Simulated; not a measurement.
# CsTl2H3: from a guess to a relaxed structure, part 3 of 3

Where does this trial cell of CsTl2H3 go when cell and atoms are let free?

DFT PBE, scalar-relativistic, plane waves, PAW. Earlier steps stand in the parts before.

## (5) Variant: xc_grid 1, occupations.method tetrahedron_uncorrected, accuracy high, ecutwfc left out, width left out

Input file input.yaml:

```yaml
crystal:
  lattice:
    - [6.6192508897, -3.0e-09, 0.0]
    - [-3.3096254422, 5.732439426, 0.0]
    - [0.0, 0.0, 3.6834708538]
  atoms:
    - { symbol: Cs, position: [0.0, 0.0, 0.0] }
    - { symbol: Tl, position: [0.3333333333, 0.6666666667, 0.0] }
    - { symbol: Tl, position: [0.6666666667, 0.3333333333, 0.0] }
    - { symbol: H, position: [0.5, 0.0, 0.5] }
    - { symbol: H, position: [0.5, 0.5, 0.5] }
    - { symbol: H, position: [0.0, 0.5, 0.5] }
basis:
  xc_grid: 1
kpoints:
  mp_grid: { grid: [9, 9, 10] }
hamiltonian:
  xc: pbe
scf:
  occupations: { method: tetrahedron_uncorrected }
output:
  forces: true
  eigenvalues: true
  stress: true
relax:
  adjacent_minimum: "off"
  f_tol: 0.01
  max_steps: 80
  cell: { stress_tol: 0.05 }
accuracy: high
```

Run with:

```sh
> dft run input.yaml --threads 1 --pin off --max-ram 2048MiB --backend cpu --events-out ev --progress --plain --runs-dir out
```

Log:

```text
Warning: relax: with tetrahedron occupations the Hellmann–Feynman forces and the energy need not agree along the walk (scf.occupations.method in the input reference, under Limitations); prefer a smearing scheme for the relaxation and re-run the relaxed geometry with tetrahedron occupations for the final energies/DOS
Warning: RAYON_NUM_THREADS=1 ignored (pool sized by the plan → 1); use --threads N
Engine: dft, aarch64-unknown-linux-gnu
Pseudopotentials: kind: paw
Pseudopotential: Cs, paw, valence charge 9, recommended cutoff 420 eV (normal), Cs.paw
Pseudopotential: Tl, paw, valence charge 13, recommended cutoff 420 eV (normal), Tl.paw
Pseudopotential: H, paw, valence charge 1, recommended cutoff 420 eV (normal), H.paw
Functional definition: PBE
  parameter kappa = 0.804
  parameter beta = 0.06672455060314922
  exchange = pbe_x(kappa = kappa, mu = beta*pi^2/3)
  correlation = pbe_c(beta = beta)
Crystal: 6 atoms, lattice volume = 139.767 Å³
Basis set: ecut = 420 eV, 2749 PW (Γ)
Bands: 25, of which v1, the nominal top of the filled ones, is band 19 counted from 1 (18 counted from 0)
Symmetry: 24 space group operations
Space group: P6/mmm (ITA 191), of the structure as read, at distance tolerance 5.2e-5 Å
k-points: 72 of 810
Non-local potential: Cs, projectors of the file, l = 0: 3, l = 1: 2, l = 2: 2, l = 3: 2
Non-local potential: Tl, projectors of the file, l = 0: 2, l = 1: 2, l = 2: 2, l = 3: 1
Non-local potential: H, projectors of the file, l = 0: 2, l = 1: 1
PAW form: soft (Blöchl's): semilocal exchange-correlation on the pseudo side does not see the compensation charge
PAW one-centre angular grid: Cs, 194 points (default); XC on 64 Gauss nodes
PAW one-centre angular grid: Tl, 590 points (default); XC on 64 Gauss nodes
PAW one-centre angular grid: H, 110 points (default); XC on 64 Gauss nodes
Initial density: superposition of atomic densities (neutral atoms: chi_scale 0, normalization atom), corrected by the library's trained network
Initial wavefunctions: pseudopotential atomic-orbital guess
Functional: x = pbe(κ = 0.804, μ = 0.2195149727645171), c = pbe(β = 0.06672455060314922)
SCF iter   1: F=—  HF=-28604.745940 eV  |F-HF|=—  |Δ(HF+E_count)|=         —  Δρ=2.61e-3  dr2=1.53e-2  ethr=1.77e-3  ⟨swp⟩=8.7  Hψ=9246  notcnv=0
preconditioner: auto → Kerker (q_TF=auto, 2.196 Å⁻¹)  [metal: no gap  n_scr=32 (ndim 8)  ℏωp=18.8 eV  f_vac=0.000]
SCF iter   2: F=—  HF=-28604.743459 eV  |F-HF|=—  |Δ(HF+E_count)|=   2.48e-3  Δρ=1.40e-3  dr2=5.23e-3  ethr=4.04e-5  ⟨swp⟩=2.3  Hψ=3237  notcnv=0  defer=86
SCF iter   3: F=—  HF=-28604.743805 eV  |F-HF|=—  |Δ(HF+E_count)|=   3.45e-4  Δρ=4.73e-4  dr2=7.34e-4  ethr=1.38e-5  ⟨swp⟩=3.0  Hψ=3329  notcnv=0  defer=86
SCF iter   4: F=—  HF=-28604.744037 eV  |F-HF|=—  |Δ(HF+E_count)|=   2.32e-4  Δρ=1.50e-4  dr2=3.81e-5  ethr=1.93e-6  ⟨swp⟩=2.3  Hψ=2679  notcnv=0  defer=86
SCF iter   5: F=—  HF=-28604.744066 eV  |F-HF|=—  |Δ(HF+E_count)|=   2.88e-5  Δρ=3.25e-5  dr2=2.62e-6  ethr=1.00e-7  ⟨swp⟩=2.6  Hψ=2766  notcnv=0  defer=86
SCF iter   6: F=—  HF=-28604.744067 eV  |F-HF|=—  |Δ(HF+E_count)|=   1.33e-6  Δρ=1.41e-5  dr2=5.80e-7  ethr=6.91e-9  ⟨swp⟩=2.3  Hψ=3209  notcnv=0  defer=86
SCF iter   7: F=—  HF=-28604.744067 eV  |F-HF|=—  |Δ(HF+E_count)|=   1.11e-7  Δρ=4.14e-6  dr2=1.27e-7  ethr=1.53e-9  ⟨swp⟩=2.7  Hψ=2493  notcnv=0  defer=86
SCF iter   8: F=-28604.744067 eV  HF=-28604.744067 eV  |F-HF|=1.75e-8  |Δ(HF+E_count)|=   2.32e-8  Δρ=2.04e-6  dr2=2.88e-8  ethr=2.63e-10  ⟨swp⟩=4.0  Hψ=5444  notcnv=0
SCF 1 converged in 8 iterations: F = -28604.744067 eV  dr2 = 2.88e-8
relax step   1: F+E_penalty+E_count = -28604.74406694 eV  Δ(F+E_penalty+E_count) = +0.000e0 eV  max|allowed force component| = 3.701e-17 eV/Å  Δτ_max = 0.0000 Å  P = +0.127 GPa  Ω = 139.767 Å³  (8 SCF iters, dr2 threshold 1.00e-7 eV, accepted)
Crystal: 6 atoms, lattice volume = 140.491 Å³
Initial density: handed on by an earlier stage of this run
Initial wavefunctions: those handed on with the density
iter 1 solved again at ethr=6.52e-8 eV; its pass at ethr=3.10e-3 eV (dr2=2.48e-5 eV) is discarded
SCF iter   1: F=—  HF=-28604.744257 eV  |F-HF|=—  |Δ(HF+E_count)|=         —  Δρ=1.36e-4  dr2=3.97e-5  ethr=6.52e-8  ⟨swp⟩=5.1  Hψ=11775  notcnv=0
preconditioner: auto → Kerker (q_TF=auto, 2.194 Å⁻¹)  [metal: no gap  n_scr=32 (ndim 8)  ℏωp=18.8 eV  f_vac=0.000]
SCF iter   2: F=—  HF=-28604.744246 eV  |F-HF|=—  |Δ(HF+E_count)|=   1.07e-5  Δρ=6.17e-5  dr2=9.80e-6  ethr=6.52e-8  ⟨swp⟩=2.1  Hψ=3479  notcnv=0
SCF iter   3: F=—  HF=-28604.744243 eV  |F-HF|=—  |Δ(HF+E_count)|=   2.57e-6  Δρ=1.84e-5  dr2=9.52e-7  ethr=2.58e-8  ⟨swp⟩=2.4  Hψ=3572  notcnv=0
SCF iter   4: F=—  HF=-28604.744243 eV  |F-HF|=—  |Δ(HF+E_count)|=   1.39e-7  Δρ=4.45e-6  dr2=1.14e-7  ethr=2.51e-9  ⟨swp⟩=2.8  Hψ=2786  notcnv=0
SCF iter   5: F=-28604.744243 eV  HF=-28604.744243 eV  |F-HF|=9.05e-9  |Δ(HF+E_count)|=   1.82e-8  Δρ=1.87e-6  dr2=1.62e-8  ethr=1.43e-10  ⟨swp⟩=4.0  Hψ=5690  notcnv=0
SCF 2 converged in 5 iterations: F = -28604.744243 eV  dr2 = 1.62e-8
relax step   2: F+E_penalty+E_count = -28604.74424321 eV  Δ(F+E_penalty+E_count) = -1.763e-4 eV  max|allowed force component| = 8.866e-18 eV/Å  Δτ_max = 0.0000 Å  P = +0.047 GPa  Ω = 140.491 Å³  energy of the carried Pulay correction = -2.497e-4 eV  (5 SCF iters, dr2 threshold 5.42e-8 eV, accepted)
Crystal: 6 atoms, lattice volume = 140.964 Å³
iter 1 solved again at ethr=5.75e-8 eV; its pass at ethr=3.10e-3 eV (dr2=2.18e-5 eV) is discarded
SCF iter   1: F=—  HF=-28604.744187 eV  |F-HF|=—  |Δ(HF+E_count)|=         —  Δρ=8.94e-5  dr2=1.79e-5  ethr=5.75e-8  ⟨swp⟩=4.8  Hψ=11683  notcnv=0
preconditioner: auto → Kerker (q_TF=auto, 2.193 Å⁻¹)  [metal: no gap  n_scr=32 (ndim 8)  ℏωp=18.8 eV  f_vac=0.000]
SCF iter   2: F=—  HF=-28604.744183 eV  |F-HF|=—  |Δ(HF+E_count)|=   3.56e-6  Δρ=4.18e-5  dr2=4.85e-6  ethr=4.70e-8  ⟨swp⟩=3.0  Hψ=3493  notcnv=0
SCF iter   3: F=—  HF=-28604.744179 eV  |F-HF|=—  |Δ(HF+E_count)|=   4.50e-6  Δρ=1.28e-5  dr2=5.81e-7  ethr=1.28e-8  ⟨swp⟩=2.7  Hψ=3546  notcnv=0
SCF iter   4: F=—  HF=-28604.744179 eV  |F-HF|=—  |Δ(HF+E_count)|=   1.39e-7  Δρ=3.46e-6  dr2=6.60e-8  ethr=1.53e-9  ⟨swp⟩=3.1  Hψ=2903  notcnv=0
SCF iter   5: F=-28604.744179 eV  HF=-28604.744179 eV  |F-HF|=5.01e-9  |Δ(HF+E_count)|=   1.11e-8  Δρ=1.37e-6  dr2=8.98e-9  ethr=2.70e-11  ⟨swp⟩=4.0  Hψ=6172  notcnv=0
SCF 3 converged in 5 iterations: F = -28604.744179 eV  dr2 = 8.98e-9
relax step   3: F+E_penalty+E_count = -28604.74417865 eV  Δ(F+E_penalty+E_count) = +6.455e-5 eV  max|allowed force component| = 2.583e-17 eV/Å  Δτ_max = 0.0000 Å  P = +0.000 GPa  Ω = 140.964 Å³  energy of the carried Pulay correction = -4.120e-4 eV  (5 SCF iters, dr2 threshold 1.03e-8 eV, accepted)
Initial wavefunctions: pseudopotential atomic-orbital guess (no wavefunctions were taken with the density)
iter 1 solved again at ethr=6.49e-7 eV; its pass at ethr=3.10e-3 eV (dr2=2.47e-4 eV) is discarded
SCF iter   1: F=—  HF=-28604.744559 eV  |F-HF|=—  |Δ(HF+E_count)|=         —  Δρ=3.64e-5  dr2=9.66e-8  ethr=6.49e-7  ⟨swp⟩=3.6  Hψ=14509  notcnv=0
eigensolver tolerance schedule: the retry pair's looser diagonalisation over-reported the residual by 2551.73 of it (diagonalisation noise at 1.15 of the residual, at the tolerance the schedule requests for it); recorded, not acted on — ethr = c·dr2/N_el stays at c = 1.0e-1
SCF iter   2: F=—  HF=-28604.744587 eV  |F-HF|=—  |Δ(HF+E_count)|=   2.82e-5  Δρ=1.85e-5  dr2=2.59e-8  ethr=2.54e-10  ⟨swp⟩=3.3  Hψ=4670  notcnv=0  defer=1
SCF iter   3: F=—  HF=-28604.744598 eV  |F-HF|=—  |Δ(HF+E_count)|=   1.04e-5  Δρ=1.18e-6  dr2=2.73e-9  ethr=6.82e-11  ⟨swp⟩=2.9  Hψ=3540  notcnv=0
SCF iter   4: F=—  HF=-28604.744598 eV  |F-HF|=—  |Δ(HF+E_count)|=   1.89e-8  Δρ=4.05e-7  dr2=7.98e-10  ethr=7.19e-12  ⟨swp⟩=2.6  Hψ=2656  notcnv=0
SCF iter   5: F=—  HF=-28604.744598 eV  |F-HF|=—  |Δ(HF+E_count)|=   1.43e-9  Δρ=1.15e-7  dr2=9.86e-11  ethr=2.10e-12  ⟨swp⟩=3.1  Hψ=3064  notcnv=0  defer=1
SCF iter   6: F=-28604.744598 eV  HF=-28604.744598 eV  |F-HF|=3.64e-12  |Δ(HF+E_count)|=  1.82e-11  Δρ=2.50e-8  dr2=1.33e-12  ethr=1.00e-12  ⟨swp⟩=4.0  Hψ=6181  notcnv=0
SCF 4 converged in 6 iterations: F = -28604.744598 eV  dr2 = 1.33e-12
relax step   4: F+E_penalty+E_count = -28604.74459762 eV  Δ(F+E_penalty+E_count) = -4.190e-4 eV  max|allowed force component| = 1.118e-17 eV/Å  Δτ_max = 0.0000 Å  P = +0.001 GPa  Ω = 140.964 Å³  stress off target by 3.40e-3 GPa  SCF on the basis re-selected at this cell (its energy is not comparable with the rows above)  (6 SCF iters)
basis re-selected at this cell: Δ(F+E_penalty+E_count) = -4.190e-4 eV, ΔP = +0.001 GPa vs the last step (what re-selecting the basis moved, of the pressure what is left beyond the Pulay correction that the steps carried, after the strain that the cell walked since its last selection, with what the two solves' SCF thresholds leave and, on support functions, any second-order correction that the steps lacked; it is no measure of the basis error at this ecutwfc). This SCF's stress stands 3.40e-3 GPa from its target on what of the cell is left free (relax.cell.stress_tol is 5.00e-2 GPa) and its largest allowed force component is 1.12e-17 eV/Å (relax.f_tol is 1.00e-2 eV/Å): within both
SCF converged after 6 iterations
Free energy (F): -28604.744598 eV
Harris-Foulkes:  -28604.744598 eV  (|F-HF|=3.64e-12)
Internal energy: -28604.744592 eV  (E = F + TS)
E sigma→0 (E₀):  -28604.744598 eV
Entropy (-TS):   -0.000006 eV (-0.001 meV/atom)
Fermi energy:    6.609975 eV
--- Per-component energies (eV) ---
  E_band       = -134.975680
  E_kinetic    = 843.392726
  E_local      = -2576.353276  (includes V_loc(G=0)·N_el)
  E_nonlocal   = 668.660702
  E_hartree    = 967.868817
  E_xc         = -661.893258
  E_vxc        = -443.952549  (∫ρ·V_xc dr)
  E_paw        = -25392.885957  (= ΣΔE_a)
  E_vpaw       = -562.457930  (= ΣTr[D̂ρ^β])
  E_aug_tail   = -0.002967  (compensation charges beyond the density's cutoff)
  E_ewald      = -2453.531378
  E_smearing   = -0.000006  (= −TS)
  E_closure    = 0.000000  (closes the sum)
  Σ components = -28604.744598   (vs F -28604.744598, Δ=0.00e0)
--- Forces (eV/Å), atoms counted from 1 ---
  atom   1  Cs     0.00000000     0.00000000    -0.00000000
  atom   2  Tl     0.00000000     0.00000000     0.00000000
  atom   3  Tl    -0.00000000    -0.00000000    -0.00000000
  atom   4  H     -0.00000000     0.00000000     0.00000000
  atom   5  H     -0.00000000     0.00000000     0.00000000
  atom   6  H     -0.00000000     0.00000000     0.00000000
  max |Σ_I F_I| component: 2.31e-18 eV/Å
--- Stress (GPa, compression-positive) ---
        0.003404      -0.000000       0.000000
       -0.000000       0.003404      -0.000000
        0.000000      -0.000000      -0.002496
  P = ⅓ Tr σ = 0.0014 GPa (0.014 kbar)
--- Band table (eV; the first three rows and the last of 72) ---
  k-point 0: bands = ["-17.3598", "-5.1808", "-5.1669", "-5.1669", "-5.1525", "-5.1525", "-5.0995", "-4.9603", "-4.9603", "-4.9129", "-4.9129", "-4.0700", "-4.0700", "-3.3196", "-1.8807", "0.8110", "2.7567", "2.7567", "7.1315", "8.1398", "8.1398", "8.6135", "9.7234", "9.7234", "10.9032"]
  k-point 1: bands = ["-17.3403", "-5.1628", "-5.1628", "-5.1561", "-5.1505", "-5.1505", "-5.0717", "-4.9766", "-4.9766", "-4.9232", "-4.9232", "-4.0492", "-4.0492", "-3.5197", "-1.7635", "0.9031", "2.8763", "2.8763", "6.7737", "8.1867", "8.1867", "8.6630", "9.5331", "9.5331", "10.8564"]
  k-point 2: bands = ["-17.2887", "-5.1526", "-5.1526", "-5.1453", "-5.1453", "-5.0927", "-5.0188", "-5.0188", "-4.9990", "-4.9499", "-4.9499", "-3.9965", "-3.9934", "-3.9934", "-1.4188", "1.1752", "3.2241", "3.2241", "5.5270", "8.2675", "8.2675", "8.9319", "8.9319", "9.6796", "10.4086"]
  k-point 71: bands = ["-17.1470", "-5.2108", "-5.1818", "-5.1151", "-5.1151", "-5.0780", "-5.0780", "-5.0086", "-5.0036", "-4.9617", "-4.8911", "-4.8911", "-3.9123", "-3.9123", "1.3147", "1.3147", "2.8036", "2.8036", "4.8215", "6.1728", "8.6873", "8.6873", "8.7678", "8.7678", "10.0598"]
--- Relaxed structure (3 steps of the walk, 3 accepted, 1 SCFs on fresh bases) ---
  F+E_penalty+E_count = -28604.74459762 eV   max|allowed force component| = 1.118e-17 eV/Å   (the final SCF, on the basis selected at the relaxed cell)
  cell:  # Å, volume = 140.9641 Å³
    - [6.64417232685574, -3.041386065158531e-9, 0.0]
    - [-3.3220861607939525, 5.75402202369933, 0.0]
    - [0.0, 0.0, 3.6871961049141437]
  atoms:
    - { symbol: Cs, position: [2.8463396131733803e-36, -5.016224661991695e-36, 0.0] }
    - { symbol: Tl, position: [0.3333333333333332, 0.6666666666666667, 0.0] }
    - { symbol: Tl, position: [0.6666666666666667, 0.3333333333333333, 0.0] }
    - { symbol: H, position: [0.5, 0.0, 0.5000000000000001] }
    - { symbol: H, position: [0.49999999999999994, 0.49999999999999994, 0.5000000000000001] }
    - { symbol: H, position: [-2.7755575615628914e-17, 0.5, 0.5000000000000001] }
```

It took 1.7 min on 1 thread of Arm Neoverse N1, shared host; peak memory 0.51 GiB.

| run | ending | energy change | pressure (GPa) | gap (eV) | force (eV/Å) | cycles | time |
| --- | --- | --- | --- | --- | --- | --- | --- |
| step 4 | converged | 0 | 0.0 | 0.00 | 0.00 | - | 64 s |
| variant | converged | +1.7 meV/atom (σ→0) | 0.0 | 0.00 | 0.00 | 24 | 1.7 min |

Changing the numerical grids, smearing and accuracy level moves the energy by +1.7 meV/atom (σ→0 values), and the final volume goes from 139.77 to 140.96 Å³. Cost: 1.7 min against 64 s.

## (6) What came out

The summary covers parts 1 to 3. Changes of volume or cell count from the first structure of part 1.

| quantity | value |
| --- | --- |
| symmetry at the end (tolerance 0.05 Å) | space group P6/mmm (No. 191) |
| conventional cell | a = 6.619 Å, b = 6.619 Å, c = 3.683 Å, α = 90.00°, β = 90.00°, γ = 120.00° |
| volume | 23.29 Å³/atom |
| energy over the elements (uncorrected; H, N, O, F and Cl as molecules) | +0.32 eV/atom |
| gap on the mesh | none (metal) |

The space group P6/mmm (No. 191) is kept, and the volume per atom grows by 7.9 % from the first guess. The formation energy is positive, so the separate elements lie lower. No finished test with a distortion of lower symmetry is shown, so the end may be a saddle point. The runs treat Tl without spin-orbit coupling.
